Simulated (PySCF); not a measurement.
# H2O2Pt (triplet) at other levels of theory, part 2 of 2

PySCF 2.14.0; each run moves one setting of the base script, with the edits that it forces.

### 4 Blyp (ROKS)

Run 2 changes functional: none (Hartree–Fock) → blyp; SCF type: ROHF → ROKS; step after the SCF: nevpt2 → analyze.

Contents of input.py:

```python
from pyscf import gto, dft

mol = gto.M(
    atom='Pt 0 -0.033 0; O -0.0847 0.0719 1.9102; O 0.0847 0.0719 -1.9102; H -0.6493 0.7224 2.4062; H 0.6493 0.7224 -2.4062',
    basis='lanl2dz',
    ecp={'Pt': 'lanl2dz'},
    charge=0,
    spin=2,
    verbose=4,
)
mf = dft.ROKS(mol, xc='blyp')
mf.kernel()
mf.mulliken_pop()
mf.dip_moment()
print('orbital energies (hartree):', mf.mo_energy[..., max(0, mol.nelec[1]-3):mol.nelec[0]+3].round(4))
```

Started as:

```
$ OMP_NUM_THREADS=1 python input.py
```

Output:

```text
[... 40 set-up lines left out, the same as in an earlier log ...]
XC functionals = blyp
    A. D. Becke.,  Phys. Rev. A 38, 3098 (1988)
    C. Lee, W. Yang, and R. G. Parr.,  Phys. Rev. B 37, 785 (1988)
    B. Miehlich, A. Savin, H. Stoll, and H. Preuss.,  Chem. Phys. Lett. 157, 200 (1989)
[... 11 set-up lines left out, the same as in an earlier log ...]
init E= -269.820643358248
  HOMO = 0.0811150218924208  LUMO = 0.120016417016893  gap/eV = 1.05856
cycle= 1 E= -258.071913987427  delta_E= 11.7  |g|= 3.73  |ddm|= 5.91
  HOMO = -0.668256096144608  LUMO = -0.666760432202708  gap/eV = 0.04070
cycle= 2 E= -250.964969267922  delta_E= 7.11  |g|= 5.69  |ddm|= 8.38
  HOMO = -0.967910873708538  LUMO = -0.724262009129866  gap/eV = 6.63002
cycle= 3 E= -268.61262135315  delta_E= -17.6  |g|= 1.98  |ddm|= 5.53

WARN: HOMO -0.0689203255893301 >= LUMO -0.33002897203656

cycle= 4 E= -270.013360303488  delta_E= -1.4  |g|= 0.752  |ddm|= 3.34
  HOMO = -0.344554659173316  LUMO = -0.138610874506752  gap/eV = 5.60402
cycle= 5 E= -270.493660748977  delta_E= -0.48  |g|= 0.748  |ddm|= 2.81
  HOMO = -0.271740519209493  LUMO = -0.0819236439101108  gap/eV = 5.16518
cycle= 6 E= -270.655530233068  delta_E= -0.162  |g|= 0.269  |ddm|= 1.32
  HOMO = -0.248389920666428  LUMO = -0.0636108398937516  gap/eV = 5.02809
cycle= 7 E= -270.666883630878  delta_E= -0.0114  |g|= 0.217  |ddm|= 0.28
  HOMO = -0.239503848451363  LUMO = -0.0587441492882412  gap/eV = 4.91872
cycle= 8 E= -270.669201921762  delta_E= -0.00232  |g|= 0.203  |ddm|= 0.0801
  HOMO = -0.220505932640128  LUMO = -0.0464328075232547  gap/eV = 4.73677
cycle= 9 E= -270.678560570181  delta_E= -0.00936  |g|= 0.137  |ddm|= 0.21
  HOMO = -0.206320016581234  LUMO = -0.0361036398687711  gap/eV = 4.63182
cycle= 10 E= -270.685803106881  delta_E= -0.00724  |g|= 0.0438  |ddm|= 0.235
  HOMO = -0.209428256529708  LUMO = -0.0372348812554804  gap/eV = 4.68562
cycle= 11 E= -270.686669272335  delta_E= -0.000866  |g|= 0.013  |ddm|= 0.132
  HOMO = -0.211148894946564  LUMO = -0.0379223283625678  gap/eV = 4.71373
cycle= 12 E= -270.686773652683  delta_E= -0.000104  |g|= 0.00235  |ddm|= 0.033
  HOMO = -0.211565574402469  LUMO = -0.0382519534886878  gap/eV = 4.71610
cycle= 13 E= -270.686776010441  delta_E= -2.36e-06  |g|= 0.000886  |ddm|= 0.006
  HOMO = -0.211563464577718  LUMO = -0.0382426020963238  gap/eV = 4.71630
cycle= 14 E= -270.686775945189  delta_E= 6.53e-08  |g|= 0.00106  |ddm|= 0.00123
  HOMO = -0.211555473615257  LUMO = -0.0382347761165374  gap/eV = 4.71630
cycle= 15 E= -270.686776272262  delta_E= -3.27e-07  |g|= 0.00022  |ddm|= 0.000878
  HOMO = -0.211558527476568  LUMO = -0.0382377559508145  gap/eV = 4.71630
cycle= 16 E= -270.686776291605  delta_E= -1.93e-08  |g|= 3.77e-05  |ddm|= 0.000361
  HOMO = -0.2115596828328  LUMO = -0.038238384917729  gap/eV = 4.71631
cycle= 17 E= -270.686776292231  delta_E= -6.26e-10  |g|= 2.78e-06  |ddm|= 5.43e-05
  HOMO = -0.211560001241756  LUMO = -0.0382384326295586  gap/eV = 4.71632
Extra cycle  E= -270.68677629221  delta_E= 2.13e-11  |g|= 8.11e-06  |ddm|= 3.15e-05
converged SCF energy = -270.68677629221
 ** Mulliken pop  **
pop of  0 Pt 5s           1.97109
pop of  0 Pt 6s           0.37295
pop of  0 Pt 7s           0.66736
pop of  0 Pt 5px          1.99838
pop of  0 Pt 5py          1.99831
pop of  0 Pt 5pz          2.00459
pop of  0 Pt 6px          0.05782
pop of  0 Pt 6py          0.05216
pop of  0 Pt 6pz          0.03365
pop of  0 Pt 7px          0.01278
pop of  0 Pt 7py          0.01151
pop of  0 Pt 7pz          0.01868
pop of  0 Pt 5dxy         1.76220
pop of  0 Pt 5dyz         1.28124
pop of  0 Pt 5dz^2        1.36880
pop of  0 Pt 5dxz         1.28114
pop of  0 Pt 5dx2-y2      1.75980
pop of  0 Pt 6dxy         0.23820
pop of  0 Pt 6dyz         0.16599
pop of  0 Pt 6dz^2        0.15474
pop of  0 Pt 6dxz         0.16597
pop of  0 Pt 6dx2-y2      0.23804
pop of  1 O 1s            1.99902
pop of  1 O 2s            0.94009
pop of  1 O 3s            0.93024
pop of  1 O 2px           1.15128
pop of  1 O 2py           1.12796
pop of  1 O 2pz           1.12358
pop of  1 O 3px           0.43842
pop of  1 O 3py           0.41402
pop of  1 O 3pz           0.45230
pop of  2 O 1s            1.99902
pop of  2 O 2s            0.94009
pop of  2 O 3s            0.93024
pop of  2 O 2px           1.15128
pop of  2 O 2py           1.12796
pop of  2 O 2pz           1.12358
pop of  2 O 3px           0.43842
pop of  2 O 3py           0.41402
pop of  2 O 3pz           0.45230
pop of  3 H 1s            0.47046
pop of  3 H 2s            0.14493
pop of  4 H 1s            0.47046
pop of  4 H 2s            0.14493
 ** Mulliken atomic charges  **
charge of    0Pt =      0.38461
charge of    1O =     -0.57692
charge of    2O =     -0.57692
charge of    3H =      0.38461
charge of    4H =      0.38461
Dipole moment(X, Y, Z, Debye): -0.00000,  2.20337,  0.00000
orbital energies (hartree): [-0.2435 -0.2431 -0.2364 -0.2121 -0.2116 -0.0382 -0.0183 -0.0094]
```

Run time: 10 s. Hardware: 1 thread of Arm Neoverse N1, shared host; peak memory 0.24 GiB.

This run: E(SCF) = -270.686776 Eh, μ = 2.20 D.

### 5 MP2 (UHF)

Run 3 changes step after the SCF: nevpt2 → mp2; SCF type: ROHF → UHF; frozen orbitals: none → 2.

Contents of input.py:

```python
from pyscf import gto, scf, mp

mol = gto.M(
    atom='Pt 0 -0.033 0; O -0.0847 0.0719 1.9102; O 0.0847 0.0719 -1.9102; H -0.6493 0.7224 2.4062; H 0.6493 0.7224 -2.4062',
    basis='lanl2dz',
    ecp={'Pt': 'lanl2dz'},
    charge=0,
    spin=2,
    verbose=4,
)
mf = scf.UHF(mol)
mf.kernel()
mp.MP2(mf, frozen=2).kernel()
mf.dip_moment()
print('orbital energies (hartree):', [e[max(0, n-3):n+3].round(4) for e, n in zip(mf.mo_energy, mol.nelec)])
```

Started as:

```
$ OMP_NUM_THREADS=1 python input.py
```

Output:

```text
[... 23 set-up lines left out, the same as in an earlier log ...]
******** <class 'pyscf.scf.uhf.UHF'> ********
method = UHF
[... 12 set-up lines left out, the same as in an earlier log ...]
number electrons alpha = 19  beta = 17
[... 1 set-up line left out, the same as in an earlier log ...]
init E= -267.976797883624
[... the frontier-level lines of each cycle are left out ...]

cycle= 1 E= -267.227048125048  delta_E= 0.75  |g|= 1.68  |ddm|= 3.31
cycle= 2 E= -267.336364015296  delta_E= -0.109  |g|=  1.6  |ddm|= 3.42
cycle= 3 E= -268.997470911013  delta_E= -1.66  |g|= 0.373  |ddm|= 1.88
cycle= 4 E= -269.055397645637  delta_E= -0.0579  |g|= 0.109  |ddm|= 0.297
cycle= 5 E= -269.064446520439  delta_E= -0.00905  |g|= 0.048  |ddm|= 0.139
cycle= 6 E= -269.067863362135  delta_E= -0.00342  |g|= 0.0212  |ddm|= 0.092
cycle= 7 E= -269.069721105937  delta_E= -0.00186  |g|= 0.0137  |ddm|= 0.0776
cycle= 8 E= -269.071378913504  delta_E= -0.00166  |g|= 0.00978  |ddm|= 0.0987
cycle= 9 E= -269.072472123438  delta_E= -0.00109  |g|= 0.00747  |ddm|= 0.086
cycle= 10 E= -269.073543572119  delta_E= -0.00107  |g|= 0.00526  |ddm|= 0.117
cycle= 11 E= -269.074055994081  delta_E= -0.000512  |g|= 0.00333  |ddm|= 0.0884
cycle= 12 E= -269.074286799035  delta_E= -0.000231  |g|= 0.00205  |ddm|= 0.0793
cycle= 13 E= -269.074325118739  delta_E= -3.83e-05  |g|= 0.00139  |ddm|= 0.0213
cycle= 14 E= -269.074338885795  delta_E= -1.38e-05  |g|= 0.00119  |ddm|= 0.0121
cycle= 15 E= -269.074347960819  delta_E= -9.08e-06  |g|= 0.00102  |ddm|= 0.00677
cycle= 16 E= -269.074362579642  delta_E= -1.46e-05  |g|= 0.000833  |ddm|= 0.0113
cycle= 17 E= -269.074382029308  delta_E= -1.94e-05  |g|= 0.000459  |ddm|= 0.024
cycle= 18 E= -269.074386028001  delta_E= -4e-06  |g|= 0.000185  |ddm|= 0.0131
cycle= 19 E= -269.074386279462  delta_E= -2.51e-07  |g|= 7.02e-05  |ddm|= 0.00265
cycle= 20 E= -269.074386302668  delta_E= -2.32e-08  |g|= 3.45e-05  |ddm|= 0.000773
cycle= 21 E= -269.074386305473  delta_E= -2.81e-09  |g|= 1.36e-05  |ddm|= 0.000231
cycle= 22 E= -269.074386306287  delta_E= -8.13e-10  |g|= 6.48e-06  |ddm|= 6.29e-05
Extra cycle  E= -269.074386306422  delta_E= -1.35e-10  |g|= 5.7e-06  |ddm|= 1.49e-05
converged SCF energy = -269.074386306422  <S^2> = 2.0122485  2S+1 = 3.0081546

******** <class 'pyscf.mp.ump2.UMP2'> ********
nocc = (np.int64(17), np.int64(15)), nmo = (42, 42)
frozen orbitals 2
E(UMP2) = -269.408550376055  E_corr = -0.3341640696326
E(SCS-UMP2) = -269.394779677536  E_corr = -0.320393371114468
E_corr(same-spin) = -0.0930040528207522
E_corr(oppo-spin) = -0.241160016811847
Dipole moment(X, Y, Z, Debye):  0.00000,  2.28208,  0.00000
orbital energies (hartree): [array([-0.4611, -0.4385, -0.4246,  0.0494,  0.0552,  0.0909]), array([-0.4659, -0.4403, -0.4082, -0.0222,  0.0324,  0.0598])]
```

Wall time 1.9 s (1 thread of Arm Neoverse N1, shared host).

Result: E(SCF) = -269.074386 Eh (-0.0847 eV from the base), E(MP2) − E(SCF) = -0.33416 Eh, ⟨S²⟩ = 2.012, μ = 2.28 D (of the SCF density).

### 6 SCF alone

Run 4 changes step after the SCF: nevpt2 → none.

Contents of input.py:

```python
from pyscf import gto, scf

mol = gto.M(
    atom='Pt 0 -0.033 0; O -0.0847 0.0719 1.9102; O 0.0847 0.0719 -1.9102; H -0.6493 0.7224 2.4062; H 0.6493 0.7224 -2.4062',
    basis='lanl2dz',
    ecp={'Pt': 'lanl2dz'},
    charge=0,
    spin=2,
    verbose=4,
)
mf = scf.ROHF(mol)
mf.kernel()
mf.dip_moment()
print('orbital energies (hartree):', mf.mo_energy[..., max(0, mol.nelec[1]-3):mol.nelec[0]+3].round(4))
```

Started as:

```
$ OMP_NUM_THREADS=1 python input.py
```

Output (excerpt; [...] marks lines left out):

```text
[lines on the frontier levels of each cycle are left out]
[... 39 set-up lines left out, the same as in an earlier log ...]
init E= -267.976797883624
cycle= 1 E= -267.227048125048  delta_E= 0.75  |g|= 2.27  |ddm|= 3.31
cycle= 2 E= -267.238045032853  delta_E= -0.011  |g|= 2.21  |ddm|= 3.48

cycle= 3 E= -268.603661264991  delta_E= -1.37  |g|= 0.737  |ddm|= 2.59
cycle= 4 E= -269.045564680207  delta_E= -0.442  |g|= 0.136  |ddm|= 1.62
cycle= 5 E= -269.061257411186  delta_E= -0.0157  |g|= 0.0721  |ddm|= 0.25
cycle= 6 E= -269.065747369568  delta_E= -0.00449  |g|= 0.0385  |ddm|= 0.126
cycle= 7 E= -269.067648468443  delta_E= -0.0019  |g|= 0.019  |ddm|= 0.103
cycle= 8 E= -269.068525572811  delta_E= -0.000877  |g|= 0.00956  |ddm|= 0.0559
cycle= 9 E= -269.069587920318  delta_E= -0.00106  |g|= 0.00711  |ddm|= 0.0877
cycle= 10 E= -269.070622646462  delta_E= -0.00103  |g|= 0.005  |ddm|= 0.122
cycle= 11 E= -269.071127322251  delta_E= -0.000505  |g|= 0.00377  |ddm|= 0.118
cycle= 12 E= -269.071197016084  delta_E= -6.97e-05  |g|= 0.00149  |ddm|= 0.0311
cycle= 13 E= -269.071228357902  delta_E= -3.13e-05  |g|= 0.00112  |ddm|= 0.0267
cycle= 14 E= -269.071244533636  delta_E= -1.62e-05  |g|= 0.000905  |ddm|= 0.0122
cycle= 15 E= -269.071263682599  delta_E= -1.91e-05  |g|= 0.00057  |ddm|= 0.0195
cycle= 16 E= -269.071273840886  delta_E= -1.02e-05  |g|= 0.000416  |ddm|= 0.0219
cycle= 17 E= -269.071274654043  delta_E= -8.13e-07  |g|= 7.85e-05  |ddm|= 0.00661
cycle= 18 E= -269.071274679078  delta_E= -2.5e-08  |g|= 2.68e-05  |ddm|= 0.00114
cycle= 19 E= -269.071274679404  delta_E= -3.26e-10  |g|= 8.1e-06  |ddm|= 0.000103
Extra cycle  E= -269.071274679461  delta_E= -5.71e-11  |g|= 4.06e-06  |ddm|= 1.37e-05
converged SCF energy = -269.071274679461
Dipole moment(X, Y, Z, Debye):  0.00000,  2.27987,  0.00000
orbital energies (hartree): [-0.4858 -0.4654 -0.4175 -0.2576 -0.2352  0.0547  0.0582  0.0919]
```

It took 1.5 s on 1 thread of Arm Neoverse N1, shared host.

This run: E(SCF) = -269.071275 Eh (no change), μ = 2.28 D.

### 7 Population analysis

Run 5 changes step after the SCF: nevpt2 → analyze.

Contents of input.py:

```python
from pyscf import gto, scf

mol = gto.M(
    atom='Pt 0 -0.033 0; O -0.0847 0.0719 1.9102; O 0.0847 0.0719 -1.9102; H -0.6493 0.7224 2.4062; H 0.6493 0.7224 -2.4062',
    basis='lanl2dz',
    ecp={'Pt': 'lanl2dz'},
    charge=0,
    spin=2,
    verbose=4,
)
mf = scf.ROHF(mol)
mf.kernel()
mf.mulliken_pop()
mf.dip_moment()
print('orbital energies (hartree):', mf.mo_energy[..., max(0, mol.nelec[1]-3):mol.nelec[0]+3].round(4))
```

Started as:

```
$ OMP_NUM_THREADS=1 python input.py
```

Output:

```text
[... 39 set-up lines left out, the same as in an earlier log ...]
init E= -267.976797883624
  HOMO = 0.0674868443909307  LUMO = 0.0716784750789112  gap/eV = 0.11406
cycle= 1 E= -267.227048125048  delta_E= 0.75  |g|= 2.27  |ddm|= 3.31
  HOMO = -0.452794687782459  LUMO = -0.169491259169797  gap/eV = 7.70908
cycle= 2 E= -267.238045032853  delta_E= -0.011  |g|= 2.21  |ddm|= 3.48

WARN: HOMO 0.0108965226917057 >= LUMO -0.282799594407315

cycle= 3 E= -268.603661264991  delta_E= -1.37  |g|= 0.737  |ddm|= 2.59
  HOMO = -0.187899581308144  LUMO = 0.00175319100734006  gap/eV = 5.16071
cycle= 4 E= -269.045564680207  delta_E= -0.442  |g|= 0.136  |ddm|= 1.62
  HOMO = -0.215156198429412  LUMO = 0.0619557596383442  gap/eV = 7.54060
cycle= 5 E= -269.061257411186  delta_E= -0.0157  |g|= 0.0721  |ddm|= 0.25
  HOMO = -0.231278119219847  LUMO = 0.0583613097765521  gap/eV = 7.88149
cycle= 6 E= -269.065747369568  delta_E= -0.00449  |g|= 0.0385  |ddm|= 0.126
  HOMO = -0.231050139203039  LUMO = 0.0586854050037393  gap/eV = 7.88411
cycle= 7 E= -269.067648468443  delta_E= -0.0019  |g|= 0.019  |ddm|= 0.103
  HOMO = -0.233138001635178  LUMO = 0.0572250347427181  gap/eV = 7.90118
cycle= 8 E= -269.068525572811  delta_E= -0.000877  |g|= 0.00956  |ddm|= 0.0559
  HOMO = -0.233115748665439  LUMO = 0.0562837015584785  gap/eV = 7.87496
cycle= 9 E= -269.069587920318  delta_E= -0.00106  |g|= 0.00711  |ddm|= 0.0877
  HOMO = -0.233557172766126  LUMO = 0.055824663689916  gap/eV = 7.87448
cycle= 10 E= -269.070622646462  delta_E= -0.00103  |g|= 0.005  |ddm|= 0.122
  HOMO = -0.234302675706707  LUMO = 0.0552330952751467  gap/eV = 7.87867
cycle= 11 E= -269.071127322251  delta_E= -0.000505  |g|= 0.00377  |ddm|= 0.118
  HOMO = -0.235441958866214  LUMO = 0.0549449127689279  gap/eV = 7.90183
cycle= 12 E= -269.071197016084  delta_E= -6.97e-05  |g|= 0.00149  |ddm|= 0.0311
  HOMO = -0.235582120737472  LUMO = 0.0548029517980071  gap/eV = 7.90178
cycle= 13 E= -269.071228357902  delta_E= -3.13e-05  |g|= 0.00112  |ddm|= 0.0267
  HOMO = -0.235640401141761  LUMO = 0.0547782548777138  gap/eV = 7.90269
cycle= 14 E= -269.071244533636  delta_E= -1.62e-05  |g|= 0.000905  |ddm|= 0.0122
  HOMO = -0.23538610259989  LUMO = 0.0547545684119908  gap/eV = 7.89513
cycle= 15 E= -269.071263682599  delta_E= -1.91e-05  |g|= 0.00057  |ddm|= 0.0195
  HOMO = -0.235266588342833  LUMO = 0.0547560363075568  gap/eV = 7.89192
cycle= 16 E= -269.071273840886  delta_E= -1.02e-05  |g|= 0.000416  |ddm|= 0.0219
  HOMO = -0.235161896850232  LUMO = 0.0547412625600252  gap/eV = 7.88867
cycle= 17 E= -269.071274654043  delta_E= -8.13e-07  |g|= 7.85e-05  |ddm|= 0.00661
  HOMO = -0.235192893879636  LUMO = 0.0547428278474551  gap/eV = 7.88955
cycle= 18 E= -269.071274679078  delta_E= -2.5e-08  |g|= 2.68e-05  |ddm|= 0.00114
  HOMO = -0.235189930655937  LUMO = 0.0547426090095269  gap/eV = 7.88947
cycle= 19 E= -269.071274679404  delta_E= -3.26e-10  |g|= 8.1e-06  |ddm|= 0.000103
  HOMO = -0.235182095072092  LUMO = 0.0547427435605456  gap/eV = 7.88926
Extra cycle  E= -269.071274679461  delta_E= -5.71e-11  |g|= 4.06e-06  |ddm|= 1.37e-05
converged SCF energy = -269.071274679461
 ** Mulliken pop  **
pop of  0 Pt 5s           1.99360
pop of  0 Pt 6s           0.24895
pop of  0 Pt 7s           0.31638
pop of  0 Pt 5px          1.99381
pop of  0 Pt 5py          1.99519
pop of  0 Pt 5pz          2.00577
pop of  0 Pt 6px          0.07134
pop of  0 Pt 6py          0.05167
pop of  0 Pt 6pz          0.04213
pop of  0 Pt 7px          0.00774
pop of  0 Pt 7py          0.00673
pop of  0 Pt 7pz          0.01461
pop of  0 Pt 5dxy         1.83312
pop of  0 Pt 5dyz         1.89201
pop of  0 Pt 5dz^2        1.07170
pop of  0 Pt 5dxz         1.06599
pop of  0 Pt 5dx2-y2      1.59842
pop of  0 Pt 6dxy         0.16786
pop of  0 Pt 6dyz         0.12961
pop of  0 Pt 6dz^2        0.10413
pop of  0 Pt 6dxz         0.11628
pop of  0 Pt 6dx2-y2      0.14720
pop of  1 O 1s            2.00010
pop of  1 O 2s            0.89349
pop of  1 O 3s            0.97680
pop of  1 O 2px           1.15564
pop of  1 O 2py           1.18642
pop of  1 O 2pz           1.09538
pop of  1 O 3px           0.56774
pop of  1 O 3py           0.54510
pop of  1 O 3pz           0.55879
pop of  2 O 1s            2.00010
pop of  2 O 2s            0.89349
pop of  2 O 3s            0.97680
pop of  2 O 2px           1.15564
pop of  2 O 2py           1.18642
pop of  2 O 2pz           1.09538
pop of  2 O 3px           0.56774
pop of  2 O 3py           0.54510
pop of  2 O 3pz           0.55879
pop of  3 H 1s            0.45778
pop of  3 H 2s            0.12564
pop of  4 H 1s            0.45778
pop of  4 H 2s            0.12564
 ** Mulliken atomic charges  **
charge of    0Pt =      1.12577
charge of    1O =     -0.97947
charge of    2O =     -0.97947
charge of    3H =      0.41658
charge of    4H =      0.41658
Dipole moment(X, Y, Z, Debye):  0.00000,  2.27987,  0.00000
orbital energies (hartree): [-0.4858 -0.4654 -0.4175 -0.2576 -0.2352  0.0547  0.0582  0.0919]
```

Wall time 1.5 s (1 thread of Arm Neoverse N1, shared host).

Outcome: E(SCF) = -269.071275 Eh (no change), μ = 2.28 D.

### 8 All runs together

This closing draws on all 2 parts.

| run | E(SCF) (hartree) | from base (eV) | cycles | gap, α spin (eV) | SCF dipole (D) | after the SCF |
| --- | --- | --- | --- | --- | --- | --- |
| base | -269.071275 | 0 | 19 | n/a | 2.28 | NEVPT2 correlation -9.655 eV (from the SCF energy, the CASSCF gain included) |
| hse06 (ROKS) | -270.577624 | not comparable | 15 | n/a | 2.21 | n/a |
| blyp (ROKS) | -270.686776 | not comparable | 17 | n/a | 2.20 | n/a |
| MP2 (UHF) | -269.074386 | -0.0847 | 22 | 12.90 | 2.28 | MP2 correlation -9.093 eV, core frozen |
| SCF alone | -269.071275 | 0.0000 | 19 | n/a | 2.28 | n/a |
| population analysis | -269.071275 | 0.0000 | 19 | n/a | 2.28 | n/a |

Wall time on 1 thread of Arm Neoverse N1, shared host, start-up included: base 19 s; hse06 (ROKS) 16 s; blyp (ROKS) 10 s; MP2 (UHF) 1.9 s; SCF alone 1.5 s; population analysis 1.5 s.

A lower total energy from another functional means nothing by itself.
